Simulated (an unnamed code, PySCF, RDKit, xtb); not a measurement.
# Isomers of CH6HfO3, a sample narrowed down, part 2 of 2

Which of a sample of isomers of CH6HfO3 is the most stable in the gas at 298.15 K, and what are its properties? The sample is small against all isomers, and the most stable one of this formula need not be in it. One structure proposed beforehand is put among the starts (marked given), to see whether the search confirms or beats it.

xtb, the unnamed code and PySCF; isolated molecules. The steps go on from the part before.

## 11. c941 at CCSD(T)/def2-SVP

input.yaml reads:

```yaml
basis:
  gaussian:
    orbitals: def2-SVP
crystal:
  periodic: [false, false, false]
  atoms:
    - {symbol: C, position_ang: [-1.981059, 0.730028, 0.585874]}
    - {symbol: Hf, position_ang: [1.068127, -0.385107, 0.002564]}
    - {symbol: O, position_ang: [-0.687837, 0.261422, 0.442378]}
    - {symbol: O, position_ang: [2.146385, 0.921853, -0.909603]}
    - {symbol: O, position_ang: [1.045617, -2.117897, -0.834025]}
    - {symbol: H, position_ang: [-2.206192, 0.935161, 1.646963]}
    - {symbol: H, position_ang: [-2.133345, 1.668130, 0.022481]}
    - {symbol: H, position_ang: [-2.718057, -0.008255, 0.222156]}
    - {symbol: H, position_ang: [1.893060, -0.642964, 1.647884]}
    - {symbol: H, position_ang: [2.595780, 1.550745, -1.469372]}
    - {symbol: H, position_ang: [0.977531, -2.913116, -1.357297]}
correlation:
  method: ccsd_t
  frozen_orbitals: {O: 1, C: 1, Hf: 0, H: 0}
```

On the command line:

```console
dft run input.yaml --threads 2 --pin off --max-ram 5220MiB --events-out events.jsonl --progress --plain --runs-dir runs
```

The program printed, shortened:

```text
Warning: RAYON_NUM_THREADS=2 ignored (pool sized by the plan → 2); use --threads N
Functional definition: HF
  name "HF"
[...]
1168 factors; integrals over basis functions are off by at most 1.2e-3 eV
[...]
mean field -8527.93985898 eV, -313.3960093723 hartree, gradient 2.1e-6 eV, S^2 0.000000; 0 other end points of the search recorded, 0 dependent functions left out
4 core orbitals not correlated: weight in the atoms' cores, before any rotation towards them, 1.000 or more for the frozen orbitals, at most 0.000 for the correlated occupied ones
reference -8527.93985898 eV, -313.3960093723 hartree; 20, 20 occupied and 94, 94 virtual orbitals, 1168 factors
second order -25.44188003 eV of doubles, -0.00000000 eV of singles
cycle   1  -25.37491193 eV  change    6.7e-2 eV  update   1.5e-1
[...]
cycle   9  -26.24793332 eV  change   -3.2e-5 eV  update   3.6e-5
perturbative correction -0.70153041 eV, -0.0257807671 hartree
Total energy: -8554.88932271 eV, -314.3863838973 hartree
```

Run time: 24 s. Hardware: 2 threads of Arm Neoverse V2, shared host; peak memory 0.79 GiB.

## 12. Free energies and the winner

Energies in kcal/mol from c521c; G adds the thermal terms to the CCSD(T)/def2-SVP + MP2/def2-TZVPP - MP2/def2-SVP energy. The columns left of the relaxed level are at the tight-binding geometries.

| label | SMILES | spin | GFN2-xTB | r2SCAN-D4/def2-SVP | PBE0-D4/def2-SVP | HF/def2-SVP | MP2/def2-SVP | CCSD(T)/def2-SVP + MP2/def2-TZVPP - MP2/def2-SVP | G | share at equilibrium | T1 |
| --- | --- | --- | --- | --- | --- | --- | --- | --- | --- | --- | --- |
| c521c | [CH3][Hf]([OH])([OH])[OH] | singlet | 0.0 | 0.0 | 0.0 | 0.0 | 0.0 | 0.0 | 0.0 | 100.0 % | 0.016 |
| c941 | [CH3][O][HfH]([OH])[OH] ‡ | singlet | -22.6 | 19.2 | 18.4 | 14.6 | 20.0 | 20.3 | 20.8 | < 0.1 % | 0.017 |

‡ marks the bonded skeleton alone, with all bonds drawn single: no Lewis structure was assigned that passes a check against the bond lengths.

Lowest found: c521c, `[CH3][Hf]([OH])([OH])[OH]`, a singlet. Bond lengths: C1–Hf2 2.226 Å, Hf2–O3 1.929 Å, Hf2–O4 1.929 Å, Hf2–O5 1.929 Å, C1–H6 1.105 Å, C1–H7 1.105 Å, C1–H8 1.105 Å, O3–H9 0.954 Å, O4–H10 0.954 Å, O5–H11 0.954 Å. Some angles: C1–Hf2–O3 104.8°, C1–Hf2–O4 104.8°, C1–Hf2–O5 104.8°, O3–Hf2–O4 113.7°, O3–Hf2–O5 113.7°, O4–Hf2–O5 113.7°, Hf2–C1–H6 111.6°, Hf2–C1–H7 111.6°, Hf2–C1–H8 111.5°, Hf2–O3–H9 172.2°.

```xyz
11

C    -0.7637    0.7916   -1.7752
Hf   -0.5078   -0.7174   -0.1587
O     0.9158   -0.0244    0.9430
O    -2.2170   -0.7808    0.7330
O    -0.0518   -2.3517   -1.0762
H    -1.5592    0.4978   -2.4828
H    -1.0360    1.7812   -1.3671
H     0.1645    0.9213   -2.3597
H     1.6073    0.2087    1.5572
H    -3.0064   -0.8979    1.2554
H     0.1731   -3.2158   -1.4117
```

## 13. Density, orbitals and dipole (PBE0/def2-TZVPD)

input.yaml reads:

```yaml
basis:
  gaussian:
    orbitals: def2-TZVPD
crystal:
  periodic: [false, false, false]
  atoms:
    - {symbol: C, position_ang: [-0.763655, 0.791609, -1.775220]}
    - {symbol: Hf, position_ang: [-0.507797, -0.717444, -0.158715]}
    - {symbol: O, position_ang: [0.915776, -0.024419, 0.942988]}
    - {symbol: O, position_ang: [-2.217033, -0.780757, 0.732979]}
    - {symbol: O, position_ang: [-0.051809, -2.351729, -1.076216]}
    - {symbol: H, position_ang: [-1.559223, 0.497776, -2.482820]}
    - {symbol: H, position_ang: [-1.035977, 1.781207, -1.367147]}
    - {symbol: H, position_ang: [0.164516, 0.921300, -2.359739]}
    - {symbol: H, position_ang: [1.607273, 0.208748, 1.557198]}
    - {symbol: H, position_ang: [-3.006442, -0.897891, 1.255382]}
    - {symbol: H, position_ang: [0.173131, -3.215832, -1.411671]}
total_charge: 0
hamiltonian:
  xc: {name: PBE0}
output: {forces: true, orbitals: {seedname: orbitals}}
```

On the command line:

```console
dft run input.yaml --threads 2 --pin off --max-ram 5220MiB --events-out events.jsonl --progress --plain --runs-dir runs
```

The program printed, shortened:

```text
Warning: RAYON_NUM_THREADS=2 ignored (pool sized by the plan → 2); use --threads N
[... 2 set-up lines as earlier in the session ...]
[...]
1471 factors; their error is unknown
[...]
mean field -8583.28723270 eV, -315.4299878405 hartree, gradient 2.1e-5 eV, S^2 0.000000; 0 other end points of the search recorded, 0 dependent functions left out
[...]
reference -8583.28728486 eV, -315.4299897576 hartree; 24, 24 occupied and 230, 230 virtual orbitals, 1471 factors
Total energy: -8583.28728486 eV, -315.4299897576 hartree
Atom 0 at    -0.763655     0.791609    -1.775220 Å, force    -0.040494     0.239195    -0.256052 eV/Å
Atom 1 at    -0.507797    -0.717444    -0.158715 Å, force     0.011960    -0.072621     0.076958 eV/Å
Atom 2 at     0.915776    -0.024419     0.942988 Å, force     0.039022     0.006339     0.040530 eV/Å
Atom 3 at    -2.217033    -0.780757     0.732979 Å, force    -0.041990    -0.012710     0.035851 eV/Å
Atom 4 at    -0.051809    -2.351729    -1.076216 Å, force     0.013414    -0.053942    -0.011474 eV/Å
Atom 5 at    -1.559223     0.497776    -2.482820 Å, force     0.198316     0.075197     0.174953 eV/Å
Atom 6 at    -1.035977     1.781207    -1.367147 Å, force     0.068188    -0.245275    -0.104056 eV/Å
Atom 7 at     0.164516     0.921300    -2.359739 Å, force    -0.232388    -0.030416     0.143718 eV/Å
Atom 8 at     1.607273     0.208748     1.557198 Å, force    -0.122383    -0.056046    -0.096338 eV/Å
Atom 9 at    -3.006442    -0.897891     1.255382 Å, force     0.145014     0.007703    -0.079443 eV/Å
Atom 10 at     0.173131    -3.215832    -1.411671 Å, force    -0.038658     0.142578     0.075354 eV/Å
Dipole moment:     0.048741    -0.286882     0.307347 e Å
```

Wall time 8.7 s (2 threads of Arm Neoverse V2, shared host); peak memory 0.76 GiB.

## 14. Electronic excitations (TD-PBE0/def2-SVPD)

An in-house driver calls PySCF's response routines at TD-PBE0/def2-SVPD; it has no typed input.

The program printed:

```text
coarse grid: 44392 points
cycle   1  E = -314.7342982678  dE = -1.253e+01  |g| = 1.316e+00  |ddm| = 8.076e+00
cycle   2  E = -314.3243819624  dE =  4.099e-01  |g| = 1.960e+00  |ddm| = 2.795e+00
cycle   3  E = -315.1076142619  dE = -7.832e-01  |g| = 2.584e-01  |ddm| = 1.613e+00
cycle   4  E = -315.1208873798  dE = -1.327e-02  |g| = 8.218e-02  |ddm| = 3.039e-01
cycle   5  E = -315.1226589257  dE = -1.772e-03  |g| = 3.716e-03  |ddm| = 8.919e-02
cycle   6  E = -315.1226612281  dE = -2.302e-06  |g| = 2.657e-03  |ddm| = 8.308e-03
final grid: 92440 points
cycle   7  E = -315.1226248988  dE =  1.347e-06  |g| = 3.538e-03  |ddm| = 8.708e-03
cycle   8  E = -315.1226218907  dE =  3.008e-06  |g| = 4.873e-03  |ddm| = 8.998e-03
cycle   9  E = -315.1226281899  dE = -6.299e-06  |g| = 1.615e-04  |ddm| = 5.112e-03
cycle  10  E = -315.1226281951  dE = -5.220e-09  |g| = 5.124e-05  |ddm| = 1.824e-04
cycle  11  E = -315.1226281956  dE = -5.227e-10  |g| = 5.465e-06  |ddm| = 4.077e-05
converged SCF energy = -315.1226281956

Static polarisability (au): isotropic 66.465, principal 63.737 63.742 71.916

Singlet excitations
state   eV       nm        f      main configurations
  1   6.1788    200.7   0.01667   H->L 0.94
  2   6.3092    196.5   0.00370   H->L+3 0.80, H->L+4 0.18
  3   6.3096    196.5   0.00370   H->L+4 0.80, H->L+3 0.18
  4   6.9958    177.2   0.00138   H->L+1 0.89
  5   6.9960    177.2   0.00138   H->L+2 0.89
  6   7.2069    172.0   0.00379   H->L+5 0.90
  7   7.2854    170.2   0.00469   H->L+7 0.90
  8   7.2857    170.2   0.00468   H->L+8 0.90

Triplet excitations (Tamm-Dancoff, eV): 5.7563 5.7569 5.9907
```

The roots found:

| excited state | energy (eV) | strength |
| --- | --- | --- |
| 1 | 6.179 | 0.0167 |
| 2 | 6.309 | 0.0037 |
| 3 | 6.310 | 0.0037 |
| 4 | 6.996 | 0.0014 |
| 5 | 6.996 | 0.0014 |
| 6 | 7.207 | 0.0038 |
| 7 | 7.285 | 0.0047 |
| 8 | 7.286 | 0.0047 |

## 15. The cation at the same geometry (PBE0/def2-TZVPD)

input.yaml: that of step 13 with these lines changed.

```diff
@@ -1,4 +1 @@
-basis:
-  gaussian:
-    orbitals: def2-TZVPD
 crystal:
@@ -17,5 +14,10 @@
     - {symbol: H, position_ang: [0.173131, -3.215832, -1.411671]}
-total_charge: 0
+basis:
+  gaussian:
+    orbitals: def2-TZVPD
+total_charge: 1
+magnetization:
+  spin_polarized: true
+  initial_magnetization: 1
 hamiltonian:
   xc: {name: PBE0}
-output: {forces: true, orbitals: {seedname: orbitals}}
```

On the command line:

```console
dft run input.yaml --threads 2 --pin off --max-ram 5220MiB --events-out events.jsonl --progress --plain --runs-dir runs
```

The program printed:

```text
Warning: RAYON_NUM_THREADS=2 ignored (pool sized by the plan → 2); use --threads N
[... 2 set-up lines as earlier in the session ...]
  parameter a = 0.25
  parameter kappa = 0.804
  parameter beta = 0.06672455060314922
  exchange = (1 - a)*pbe_x(kappa = kappa, mu = beta*pi^2/3) + a*exact_x
  correlation = pbe_c(beta = beta)
1471 factors; their error is unknown
mean field evaluation 1: about -8544.3117 eV, gradient 9.6e1 eV
mean field evaluation 2: about -8382.5799 eV, gradient 2.1e2 eV
mean field evaluation 4: about -8573.3955 eV, gradient 1.0e1 eV
mean field evaluation 8: about -8573.8839 eV, gradient 1.2e-1 eV
mean field evaluation 16: about -8573.9030 eV, gradient 3.3e-3 eV
mean field -8573.90298755 eV, -315.0851231921 hartree, gradient 3.4e-5 eV, S^2 0.753473; 2 other end points of the search recorded, 0 dependent functions left out
reference -8573.90303743 eV, -315.0851250254 hartree; 24, 23 occupied and 230, 231 virtual orbitals, 1471 factors
Total energy: -8573.90303743 eV, -315.0851250254 hartree
```

Run time: 14 s. Hardware: 2 threads of Arm Neoverse V2, shared host; peak memory 0.89 GiB.

Difference from the parent: 9.38 eV.

## 16. The anion at the same geometry (PBE0/def2-TZVPD)

input.yaml: that of step 15 with these lines changed.

```diff
@@ -17,3 +17,3 @@
     orbitals: def2-TZVPD
-total_charge: 1
+total_charge: -1
 magnetization:
@@ -23 +23,3 @@
   xc: {name: PBE0}
+scf:
+  lower_state_search: off
```

On the command line:

```console
dft run input.yaml --threads 2 --pin off --max-ram 5220MiB --events-out events.jsonl --progress --plain --runs-dir runs
```

The program printed, shortened:

```text
Warning: RAYON_NUM_THREADS=2 ignored (pool sized by the plan → 2); use --threads N
[... 2 set-up lines as earlier in the session ...]
[...]
1471 factors; their error is unknown
[...]
mean field -8582.68465730 eV, -315.4078436032 hartree, gradient 3.6e-6 eV, S^2 0.750207; 0 other end points of the search recorded, 0 dependent functions left out
reference -8582.68471669 eV, -315.4078457857 hartree; 25, 24 occupied and 229, 230 virtual orbitals, 1471 factors
Total energy: -8582.68471669 eV, -315.4078457857 hartree
Checks for a lower state left out: stability, starts, cluster_reference, orbital_swaps, neighbouring_geometries, increment
```

Run time: 10 s. Hardware: 2 threads of Arm Neoverse V2, shared host; peak memory 0.81 GiB.

Parent less the species with the added electron: -0.60 eV. The extra electron isn't bound at this geometry, so the number measures the basis, not the molecule.

## 17. The triplet at the same geometry (PBE0/def2-TZVPD)

input.yaml: that of step 16 with these lines changed.

```diff
@@ -17,9 +17,6 @@
     orbitals: def2-TZVPD
-total_charge: -1
 magnetization:
   spin_polarized: true
-  initial_magnetization: 1
+  initial_magnetization: 2
 hamiltonian:
-  xc: {name: PBE0}
-scf:
-  lower_state_search: off
+  xc: pbe0
```

On the command line:

```console
dft run input.yaml --threads 2 --pin off --max-ram 5220MiB --events-out events.jsonl --progress --plain --runs-dir runs
```

The program printed:

```text
Warning: RAYON_NUM_THREADS=2 ignored (pool sized by the plan → 2); use --threads N
[... 7 set-up lines as earlier in the session ...]
1471 factors; their error is unknown
mean field evaluation 1: about -8559.3595 eV, gradient 7.4e1 eV
mean field evaluation 2: about -8482.9534 eV, gradient 1.5e2 eV
mean field evaluation 4: about -8576.9983 eV, gradient 8.7e0 eV
mean field evaluation 8: about -8577.3401 eV, gradient 2.6e-1 eV
mean field evaluation 16: about -8577.3614 eV, gradient 1.2e-2 eV
mean field evaluation 32: about -8577.3736 eV, gradient 3.3e-2 eV
mean field evaluation 64: about -8577.3725 eV, gradient 1.9e-2 eV
mean field evaluation 96: about -8577.3738 eV, gradient 6.1e-5 eV
mean field evaluation 128: about -8577.3718 eV, gradient 5.4e-1 eV
```

It took 5 min on 2 threads of Arm Neoverse V2, shared host.

The run was cut off at its time limit.

## 18. Outcome

The summary covers parts 1 to 2.

```
                                           quantity                                                                   value
                             lowest structure found                                      [CH3][Hf]([OH])([OH])[OH], singlet
                                      next finalist           [CH3][O][HfH]([OH])[OH] ‡, singlet, 20.8 kcal/mol higher in G
          share at equilibrium, among the finalists                                                                 100.0 %
                                             funnel  10 starts, 5 minima at GFN2-xTB, 5 screening runs, 3 relaxed, 2 ranked
                    dipole moment (PBE0/def2-TZVPD)                                                                  2.03 D
                      HOMO energy (PBE0/def2-TZVPD)                                                                -7.28 eV
                      LUMO energy (PBE0/def2-TZVPD)                                                                -0.29 eV
                    HOMO–LUMO gap (PBE0/def2-TZVPD)                                                                 7.00 eV
              lowest excitation (TD-PBE0/def2-SVPD)                                                     6.18 eV (f = 0.017)
lowest triplet excitation, same level, Tamm-Dancoff                                                                 5.76 eV
                         vertical ionisation energy                                                                 9.38 eV
                         vertical electron affinity                      -0.60 eV (unbound: the value depends on the basis)
```

The search ends on `[CH3][Hf]([OH])([OH])[OH]`. The margin of 20.8 kcal/mol over the next finalist is beyond the usual error of the last level; it says nothing of structures that weren't ranked. r2SCAN-D4/def2-SVP, PBE0-D4/def2-SVP, HF/def2-SVP and MP2/def2-SVP already put its bonding pattern lowest among the structures in one piece; GFN2-xTB favours the singlet [CH3][O][HfH]([OH])[OH] ‡. Spin-orbit coupling, which matters for elements this heavy, is left out. The structure proposed beforehand is the winner. The search is not exhaustive (a finite list of starts, one conformer a finalist), so a lower isomer can't be ruled out. Only 1 drawn pattern was tried, so whole families of isomers are missing, and the result ranks this sample alone.

‡ marks the bonded skeleton alone, with all bonds drawn single: no Lewis structure was assigned that passes a check against the bond lengths.
